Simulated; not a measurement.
# Li2ICl (ordered alloy on rocksalt lattice): optics inputs, tried as typed, part 2 of 2

Aim: run 4 optics inputs for Li2ICl (ordered alloy on rocksalt lattice) as typed, and read from each log whether it ends well.

Plane waves, PAW; the settings change from run to run, as each input shows; no spin-orbit coupling unless a run is so named.

## Step 4: Input 3

input.yaml

```yaml
crystal:
  lattice:
    - [4.0194867747, 0.0, 0.0]
    - [0.0, 4.0194867747, 0.0]
    - [0.0, 0.0, 5.5745161137]
  atoms:
    - { symbol: Cl, position: [0.0, 0.0, 0.0] }
    - { symbol: Li, position: [0.0, 0.0, 0.5] }
    - { symbol: I, position: [0.5, 0.5, 0.5] }
    - { symbol: Li, position: [0.5, 0.5, 0.0] }
kpoints:
  mp_grid: { grid: [6, 6, 4] }
hamiltonian:
  xc: pbe
scf:
  occupations: { method: fixed }
output:
  optics:
    e_range: [0, 10]
    de: 0.1
    sigma: 0.25
    scissors: 0.3
    scheme: gaussian
    bands: { spectra_wanted_up_to: 10 }
    kdotp_interpolation: "off"
  write_density: true
  write_potential: true
  elf: true
  volumetric_format: npy
```

Run with:

```
> dft run input.yaml --threads 4 --pin off --max-ram 3686MiB --backend cpu --events-out ev --progress --plain --runs-dir out
```

Standard output:

```text
Warning: RAYON_NUM_THREADS=4 ignored (pool sized by the plan → 4); use --threads N
Engine: dft, aarch64-unknown-linux-gnu
Pseudopotentials: kind: paw
Pseudopotential: Cl, paw, valence charge 7, recommended cutoff 420 eV (normal), Cl.paw
Pseudopotential: Li, paw, valence charge 3, recommended cutoff 420 eV (normal), Li.paw
Pseudopotential: I, paw, valence charge 17, recommended cutoff 420 eV (normal), I.paw
Functional definition: PBE
  parameter kappa = 0.804
  parameter beta = 0.06672455060314922
  exchange = pbe_x(kappa = kappa, mu = beta*pi^2/3)
  correlation = pbe_c(beta = beta)
Crystal: 4 atoms, lattice volume = 90.063 Å³
Basis set: ecut = 420 eV, 1771 PW (Γ)
Bands: 19, of which v1, the nominal top of the filled ones, is band 15 counted from 1 (14 counted from 0)
Symmetry: 16 space group operations
Space group: P4/mmm (ITA 123), of the structure as read, at distance tolerance 4.5e-5 Å
k-points: 30 of 144
Non-local potential: Cl, projectors of the file, l = 0: 2, l = 1: 2, l = 2: 2
Non-local potential: Li, projectors of the file, l = 0: 3, l = 1: 2, l = 2: 1
Non-local potential: I, projectors of the file, l = 0: 2, l = 1: 2, l = 2: 2, l = 3: 2
PAW form: soft (Blöchl's): semilocal exchange-correlation on the pseudo side does not see the compensation charge
PAW one-centre angular grid: Cl, 110 points (default); XC on 64 Gauss nodes
PAW one-centre angular grid: Li, 110 points (default); XC on 64 Gauss nodes
PAW one-centre angular grid: I, 590 points (default); XC on 64 Gauss nodes
Initial density: superposition of atomic densities (neutral atoms: chi_scale 0, normalization atom), corrected by the library's trained network
Initial wavefunctions: pseudopotential atomic-orbital guess
Functional: x = pbe(κ = 0.804, μ = 0.2195149727645171), c = pbe(β = 0.06672455060314922)
SCF iter   1: F=—  HF=-9007.535018 eV  |F-HF|=—  |Δ(HF+E_count)|=         —  Δρ=4.52e-4  dr2=3.37e-4  ethr=1.77e-3  ⟨swp⟩=5.4  Hψ=2590  notcnv=0  defer=52
preconditioner: auto → Resta (q_TF=auto, 2.272 Å⁻¹)  ε∞=3.0  [insulator: Δε(μ)=4.616 eV  Ē_g=10.935 eV  n_scr=20 (ndim 8)  ℏωp=15.7 eV  f_vac=0.000  ε∞_Penn≈3.0]
SCF iter   2: F=—  HF=-9007.534212 eV  |F-HF|=—  |Δ(HF+E_count)|=   8.06e-4  Δρ=4.83e-4  dr2=4.48e-4  ethr=1.12e-6  ⟨swp⟩=2.1  Hψ=1273  notcnv=0  defer=59
SCF iter   3: F=—  HF=-9007.534063 eV  |F-HF|=—  |Δ(HF+E_count)|=   1.49e-4  Δρ=2.08e-4  dr2=8.49e-5  ethr=1.12e-6  ⟨swp⟩=2.0  Hψ=836  notcnv=0  defer=59
SCF iter   4: F=—  HF=-9007.534055 eV  |F-HF|=—  |Δ(HF+E_count)|=   7.78e-6  Δρ=9.18e-5  dr2=9.75e-6  ethr=2.83e-7  ⟨swp⟩=2.7  Hψ=1102  notcnv=0  defer=58
SCF iter   5: F=—  HF=-9007.534050 eV  |F-HF|=—  |Δ(HF+E_count)|=   5.01e-6  Δρ=1.77e-5  dr2=3.55e-7  ethr=3.25e-8  ⟨swp⟩=2.0  Hψ=960  notcnv=0  defer=42
SCF iter   6: F=—  HF=-9007.534052 eV  |F-HF|=—  |Δ(HF+E_count)|=   1.75e-6  Δρ=2.83e-6  dr2=1.07e-8  ethr=1.18e-9  ⟨swp⟩=2.0  Hψ=960  notcnv=0  defer=38
SCF iter   7: F=—  HF=-9007.534052 eV  |F-HF|=—  |Δ(HF+E_count)|=   3.11e-9  Δρ=9.44e-7  dr2=1.61e-9  ethr=3.56e-11  ⟨swp⟩=2.0  Hψ=787  notcnv=0  defer=39
SCF iter   8: F=—  HF=-9007.534052 eV  |F-HF|=—  |Δ(HF+E_count)|=  8.37e-10  Δρ=3.66e-7  dr2=2.24e-10  ethr=5.38e-12  ⟨swp⟩=2.0  Hψ=960  notcnv=0  defer=39
SCF iter   9: F=-9007.534052 eV  HF=-9007.534052 eV  |F-HF|=7.28e-12  |Δ(HF+E_count)|=  1.24e-10  Δρ=7.29e-8  dr2=7.91e-12  ethr=1.00e-12  ⟨swp⟩=4.4  Hψ=2616  notcnv=0
SCF 1 converged in 9 iterations: F = -9007.534052 eV  dr2 = 7.91e-12
NSCF: frozen V_eff on 30 k-points
SCF converged after 9 iterations
Free energy (F): -9007.534052 eV
Harris-Foulkes:  -9007.534052 eV  (|F-HF|=7.28e-12)
Internal energy: -9007.534052 eV  (E = F + TS)
E sigma→0 (E₀):  -9007.534052 eV
Fermi energy:    3.207153 eV
--- Per-component energies (eV) ---
  E_band       = -585.522967
  E_kinetic    = 393.367192
  E_local      = -2594.021605  (includes V_loc(G=0)·N_el)
  E_nonlocal   = -127.994735
  E_hartree    = 1231.561408
  E_xc         = -257.280425
  E_vxc        = -279.140044  (∫ρ·V_xc dr)
  E_paw        = -5518.675130  (= ΣΔE_a)
  E_vpaw       = -440.856514  (= ΣTr[D̂ρ^β])
  E_aug_tail   = 0.000095  (compensation charges beyond the density's cutoff)
  E_ewald      = -2134.490852
  E_smearing   = -0.000000  (= −TS)
  E_closure    = -0.000000  (closes the sum)
  Σ components = -9007.534052   (vs F -9007.534052, Δ=0.00e0)
--- Band table (eV; the first three rows and the last of 30) ---
  k-point 0: bands = ["-41.7819", "-41.7011", "-40.2084", "-40.2039", "-40.2005", "-40.2005", "-40.1992", "-10.1528", "-8.2143", "0.1593", "1.6800", "1.6800", "2.7823", "3.0331", "3.0331", "7.8656", "8.6921", "9.3620", "12.7524"]
  k-point 1: bands = ["-41.7818", "-41.7011", "-40.2085", "-40.2039", "-40.2005", "-40.2005", "-40.1992", "-10.1328", "-8.2645", "0.5031", "1.7863", "1.7863", "2.3118", "2.8817", "2.8817", "8.6337", "8.9614", "9.5732", "12.1461"]
  k-point 2: bands = ["-41.7816", "-41.7011", "-40.2087", "-40.2039", "-40.2005", "-40.2005", "-40.1992", "-10.1119", "-8.3149", "1.3236", "1.3908", "1.9304", "1.9304", "2.6931", "2.6931", "9.4223", "9.8980", "10.2124", "10.7364"]
  k-point 29: bands = ["-41.7813", "-41.7011", "-40.2083", "-40.2037", "-40.2008", "-40.2008", "-40.1971", "-9.9173", "-7.7157", "0.7523", "0.7523", "0.9684", "0.9684", "1.5235", "1.9891", "9.3775", "10.6511", "10.6511", "10.9489"]
```

It took 3.8 s on 4 threads of Arm Neoverse V2, shared host; peak memory 0.42 GiB.

optics.tsv begins:

```
# eps_inf(xx yy zz) = 3.840965 3.840965 3.718925
# eps_inf_bands = all
# eps_inf_summed_bands(xx yy zz) = 3.768292 3.768292 3.646719
# eps_inf_completed(xx yy zz) = 3.840965 3.840965 3.718925
# eps_inf_relative_error = 0.0172
# f_sum_n_eff(xx yy zz) = 15.402617 15.402617 15.371558 of n_electrons = 30.000000
# n_bands = 33
# n_bands_set_by = photon_energy
# valid_up_to_ev = 15.181251
# least_direct_gap_ev = 4.635143e0 at k(fractional) = 0.000000 -0.500000 -0.500000, k_point = 11, channel = 0, bands = 14 15 (counted from 0)
```

The dielectric function from optics.tsv (yy equals xx), one row in 4 (narrow peaks fall between the rows):

```tsv
E (eV)	ε₂ xx	ε₂ zz	ε₁ xx	ε₁ zz
4.50	0.00	0.00	5.39	4.97
4.90	0.11	0.01	6.13	5.50
5.30	0.42	0.31	6.99	6.30
5.70	1.25	0.70	9.12	7.27
6.10	6.16	2.91	10.54	9.51
6.50	8.26	5.79	3.19	5.47
6.90	5.22	4.59	5.04	7.29
7.30	7.22	6.42	4.86	5.85
7.70	7.06	7.91	2.63	5.31
8.10	7.56	8.67	1.83	3.07
8.50	7.17	8.46	-0.15	0.48
8.90	6.20	8.12	-0.76	0.37
9.30	5.58	6.19	-1.36	-2.08
9.70	4.63	6.34	-2.17	-3.06
```

Tallest peaks of ε₂ (mean of the periodic axes): 8.5 at 6.40 eV, 7.5 at 7.50 eV, 8.1 at 8.30 eV.

## Step 5: Input 4

input.yaml

```yaml
crystal:
  lattice:
    - [4.0194867747, 0.0, 0.0]
    - [0.0, 4.0194867747, 0.0]
    - [0.0, 0.0, 5.5745161137]
  atoms:
    - { symbol: Cl, position: [0.0, 0.0, 0.0] }
    - { symbol: Li, position: [0.0, 0.0, 0.5] }
    - { symbol: I, position: [0.5, 0.5, 0.5] }
    - { symbol: Li, position: [0.5, 0.5, 0.0] }
kpoints:
  mp_grid: { grid: [4, 4, 4] }
hamiltonian:
  xc: r2scan
scf:
  occupations: { method: fixed }
output:
  optics:
    e_range: [2, 15]
    de: 0.2
    sigma: 0.25
    scissors: 1.0
    scheme: gaussian
    bands: { spectra_wanted_up_to: 15 }
    kdotp_interpolation: "off"
```

Run with:

```
> dft run input.yaml --threads 4 --pin off --max-ram 3686MiB --backend cpu --events-out ev --progress --plain --runs-dir out
```

Standard output:

```text
Warning: RAYON_NUM_THREADS=4 ignored (pool sized by the plan → 4); use --threads N
Engine: dft, aarch64-unknown-linux-gnu
Pseudopotentials: kind: paw
Pseudopotential: Cl, paw, valence charge 7, recommended cutoff 500 eV (meta_gga), Cl.paw
Pseudopotential: Li, paw, valence charge 3, recommended cutoff 500 eV (meta_gga), Li.paw
Pseudopotential: I, paw, valence charge 17, recommended cutoff 500 eV (meta_gga), I.paw
Functional definition: r2SCAN
  parameter k0 = 0.174
  parameter k1 = 0.065
  parameter a1 = 4.9479
  exchange = r2scan_x(k0 = k0, k1 = k1, a1 = a1)
  correlation = r2scan_c
Crystal: 4 atoms, lattice volume = 90.063 Å³
Basis set: ecut = 500 eV, 2317 PW (Γ), exchange–correlation on 120×120×180 points (64 copies of the dense FFT grid, shifted against one another)
Bands: 19, of which v1, the nominal top of the filled ones, is band 15 counted from 1 (14 counted from 0)
Symmetry: 16 space group operations
Space group: P4/mmm (ITA 123), of the structure as read, at distance tolerance 4.5e-5 Å
k-points: 18 of 64
Non-local potential: Cl, projectors of the file, l = 0: 2, l = 1: 2, l = 2: 2
Non-local potential: Li, projectors of the file, l = 0: 3, l = 1: 2, l = 2: 1
Non-local potential: I, projectors of the file, l = 0: 2, l = 1: 2, l = 2: 2, l = 3: 2
PAW form: soft (Blöchl's): semilocal exchange-correlation on the pseudo side does not see the compensation charge
PAW frozen core: Cl, regenerated for the run's functional (the file was generated under x = pbe(κ = 0.804, μ = 0.2195149727645171), c = pbe(β = 0.06672455060314922))
PAW frozen core: I, regenerated for the run's functional (the file was generated under x = pbe(κ = 0.804, μ = 0.2195149727645171), c = pbe(β = 0.06672455060314922))
PAW one-centre angular grid: Cl, 302 points (default); XC on 160 Gauss nodes
PAW one-centre angular grid: Li, 302 points (default); XC on 327 of its mesh's 2665 points in the sphere
PAW one-centre angular grid: I, 590 points (default); XC on 160 Gauss nodes
Initial density: superposition of atomic densities (neutral atoms: chi_scale 0, normalization atom), corrected by the library's trained network
Initial wavefunctions: pseudopotential atomic-orbital guess
Functional: x = r2scan, c = r2scan; τ floored in thin density (d = 2e-4 eV/Å³)
SCF iter   1: F=—  HF=-9028.310329 eV  |F-HF|=—  |Δ(HF+E_count)|=         —  Δρ=3.29e-3  dr2=5.30e-3  dr2_τ=1.86e-3  ethr=1.77e-3  ⟨swp⟩=5.4  Hψ=1558  notcnv=0  defer=29
preconditioner: auto → Resta (q_TF=auto, 2.272 Å⁻¹)  ε∞=2.8  [insulator: Δε(μ)=5.257 eV  Ē_g=11.828 eV  n_scr=20 (ndim 8)  ℏωp=15.7 eV  f_vac=0.000  ε∞_Penn≈2.8]
SCF iter   2: F=—  HF=-9028.344319 eV  |F-HF|=—  |Δ(HF+E_count)|=   3.40e-2  Δρ=1.83e-3  dr2=1.95e-3  dr2_τ=5.16e-5  ethr=1.77e-5  ⟨swp⟩=3.0  Hψ=833  notcnv=0  defer=35
SCF iter   3: F=—  HF=-9028.344609 eV  |F-HF|=—  |Δ(HF+E_count)|=   2.90e-4  Δρ=4.13e-4  dr2=1.60e-4  dr2_τ=2.02e-5  ethr=6.51e-6  ⟨swp⟩=2.5  Hψ=625  notcnv=0  defer=35
SCF iter   4: F=—  HF=-9028.344548 eV  |F-HF|=—  |Δ(HF+E_count)|=   6.11e-5  Δρ=1.24e-4  dr2=1.36e-5  dr2_τ=6.15e-7  ethr=5.34e-7  ⟨swp⟩=2.0  Hψ=613  notcnv=0  defer=35
SCF iter   5: F=—  HF=-9028.344553 eV  |F-HF|=—  |Δ(HF+E_count)|=   5.07e-6  Δρ=2.78e-5  dr2=6.86e-7  dr2_τ=1.95e-8  ethr=4.54e-8  ⟨swp⟩=2.0  Hψ=596  notcnv=0  defer=24
SCF iter   6: F=—  HF=-9028.344554 eV  |F-HF|=—  |Δ(HF+E_count)|=   1.26e-6  Δρ=4.66e-6  dr2=2.07e-8  dr2_τ=6.33e-10  ethr=2.29e-9  ⟨swp⟩=2.0  Hψ=608  notcnv=0  defer=5
SCF iter   7: F=—  HF=-9028.344554 eV  |F-HF|=—  |Δ(HF+E_count)|=   3.19e-9  Δρ=9.23e-7  dr2=1.20e-9  dr2_τ=1.05e-10  ethr=6.90e-11  ⟨swp⟩=2.1  Hψ=580  notcnv=0  defer=5
SCF iter   8: F=—  HF=-9028.344554 eV  |F-HF|=—  |Δ(HF+E_count)|=  4.91e-11  Δρ=1.92e-7  dr2=3.62e-11  dr2_τ=4.23e-12  ethr=3.99e-12  ⟨swp⟩=2.0  Hψ=484  notcnv=0  defer=5
SCF iter   9: F=-9028.344554 eV  HF=-9028.344554 eV  |F-HF|=0.00e0  |Δ(HF+E_count)|=  1.27e-11  Δρ=3.07e-8  dr2=7.53e-13  dr2_τ=3.77e-14  ethr=1.00e-12  ⟨swp⟩=5.5  Hψ=1321  notcnv=0
SCF 1 converged in 9 iterations: F = -9028.344554 eV  dr2 = 7.53e-13
NSCF: frozen V_eff on 18 k-points
SCF converged after 9 iterations
Free energy (F): -9028.344554 eV
Harris-Foulkes:  -9028.344554 eV  (|F-HF|=0.00e0)
Internal energy: -9028.344554 eV  (E = F + TS)
E sigma→0 (E₀):  -9028.344554 eV
Fermi energy:    2.904155 eV
--- Per-component energies (eV) ---
  E_band       = -610.512488
  E_kinetic    = 393.286499
  E_local      = -2593.633733  (includes V_loc(G=0)·N_el)
  E_nonlocal   = -128.139892
  E_hartree    = 1231.482988
  E_xc         = -246.789902
  E_vxc        = -305.434662  (∫ρ·V_xc dr)
  E_paw        = -5549.996098  (= ΣΔE_a)
  E_vpaw       = -456.756463  (= ΣTr[D̂ρ^β])
  E_aug_tail   = -0.000210  (compensation charges beyond the density's cutoff)
  E_vtau       = 17.200014  (kinetic-family band-sum trace: ∫τ·v_τ [+ j·A + Jᵃ·Aᵃ] dr)
  E_ewald      = -2134.490852
  E_core_change = -0.063354  (= ΣΔE_core)
  E_smearing   = -0.000000  (= −TS)
  E_closure    = -0.000000  (closes the sum)
  Σ components = -9028.344554   (vs F -9028.344554, Δ=0.00e0)
--- Band table (eV; the first three rows and the last of 18) ---
  k-point 0: bands = ["-43.3909", "-43.3464", "-41.3412", "-41.3340", "-41.3297", "-41.3297", "-41.3270", "-11.0756", "-8.8488", "-0.2051", "1.3134", "1.3134", "2.4562", "2.7320", "2.7320", "8.3490", "9.1221", "9.6044", "13.0743"]
  k-point 1: bands = ["-43.3908", "-43.3464", "-41.3414", "-41.3340", "-41.3297", "-41.3297", "-41.3270", "-11.0571", "-8.8988", "0.1507", "1.4172", "1.4172", "1.9947", "2.5831", "2.5831", "9.0855", "9.4346", "9.8251", "12.4863"]
  k-point 2: bands = ["-43.3906", "-43.3464", "-41.3415", "-41.3340", "-41.3297", "-41.3297", "-41.3270", "-11.0380", "-8.9488", "1.0252", "1.0334", "1.5541", "1.5541", "2.4020", "2.4020", "9.8794", "10.1676", "10.6628", "11.3168"]
  k-point 17: bands = ["-43.3903", "-43.3463", "-41.3409", "-41.3340", "-41.3300", "-41.3300", "-41.3246", "-10.8377", "-8.3072", "0.4258", "0.4258", "0.5907", "0.5907", "1.1498", "1.6772", "9.7338", "11.0057", "11.0057", "11.5056"]
```

Run time: 5.3 s. Hardware: 4 threads of Arm Neoverse V2, shared host; peak memory 0.53 GiB.

From the head of optics.tsv:

```
# eps_inf(xx yy zz) = 3.389427 3.389427 3.230111
# eps_inf_bands = all
# eps_inf_summed_bands(xx yy zz) = 3.350160 3.350160 3.191054
# eps_inf_completed(xx yy zz) = 3.389427 3.389427 3.230111
# eps_inf_relative_error = 0.0489
# f_sum_n_eff(xx yy zz) = 18.780651 18.780651 18.665339 of n_electrons = 30.000000
# n_bands = 42
# n_bands_set_by = photon_energy
# valid_up_to_ev = 23.182847
# least_direct_gap_ev = 5.285171e0 at k(fractional) = 0.000000 -0.500000 -0.500000, k_point = 8, channel = 0, bands = 14 15 (counted from 0)
```

The dielectric function from optics.tsv (yy equals xx), one row in 3 (narrow peaks fall between the rows):

```csv
E (eV),ε₂ xx,ε₂ zz,ε₁ xx,ε₁ zz
5.80,0.00,0.00,5.11,4.53
6.40,0.22,0.01,6.35,5.29
7.00,0.35,1.26,8.21,6.15
7.60,8.64,1.71,10.71,8.43
8.20,7.29,4.91,0.91,7.88
8.80,6.34,6.01,2.06,5.35
9.40,5.13,6.34,0.99,4.10
10.00,5.68,8.72,0.30,-1.41
10.60,4.43,5.12,0.55,-1.21
11.20,3.65,5.36,-1.26,-2.13
11.80,4.29,4.08,-1.55,-3.36
12.40,2.75,1.27,-1.60,-1.88
13.00,2.19,1.91,-1.40,-0.69
13.60,1.32,0.89,-1.78,-1.68
14.20,0.94,0.86,-1.03,-0.21
14.80,0.67,0.96,-0.60,-0.80
```

Tallest peaks of ε₂ (mean of the periodic axes): 9.0 at 7.80 eV, 6.6 at 9.00 eV, 7.3 at 9.80 eV.

## Step 6: Summary

What follows sums up all 2 parts.

| input | settings | ended | result | fault | time |
| --- | --- | --- | --- | --- | --- |
| 1 | LDA, 4×4×4, fermi-dirac width 0.03 eV, scissors 0.3 eV | ended, no usable result |  | the energy step is wider than the whole range | 14 s |
| 2 | LDA, 4×4×2, gaussian width 0.05 eV, scissors 0.3 eV | converged | ε∞ 3.96 (xx, yy), 3.86 (zz); tallest peak of ε₂: 8.9 at 7.55 eV |  | 4.9 s |
| 3 | PBE, 6×6×4, gaussian width 0.25 eV, scissors 0.3 eV | converged | ε∞ 3.84 (xx, yy), 3.72 (zz); tallest peak of ε₂: 8.5 at 6.40 eV |  | 3.8 s |
| 4 | r2SCAN, 4×4×4, gaussian width 0.25 eV, scissors 1 eV | converged | ε∞ 3.39 (xx, yy), 3.23 (zz); tallest peak of ε₂: 9.0 at 7.80 eV |  | 5.3 s |

**Reading.** 1 ended, no usable result, 3 converged. Among the runs without a faulty setting ε∞ spans 3.34 (r2SCAN, scissors 1 eV) to 3.93 (LDA, scissors 0.3 eV); meshes, bands summed and other settings differ too, as the inputs show. These numbers test the settings; they aren't properties of the solid.
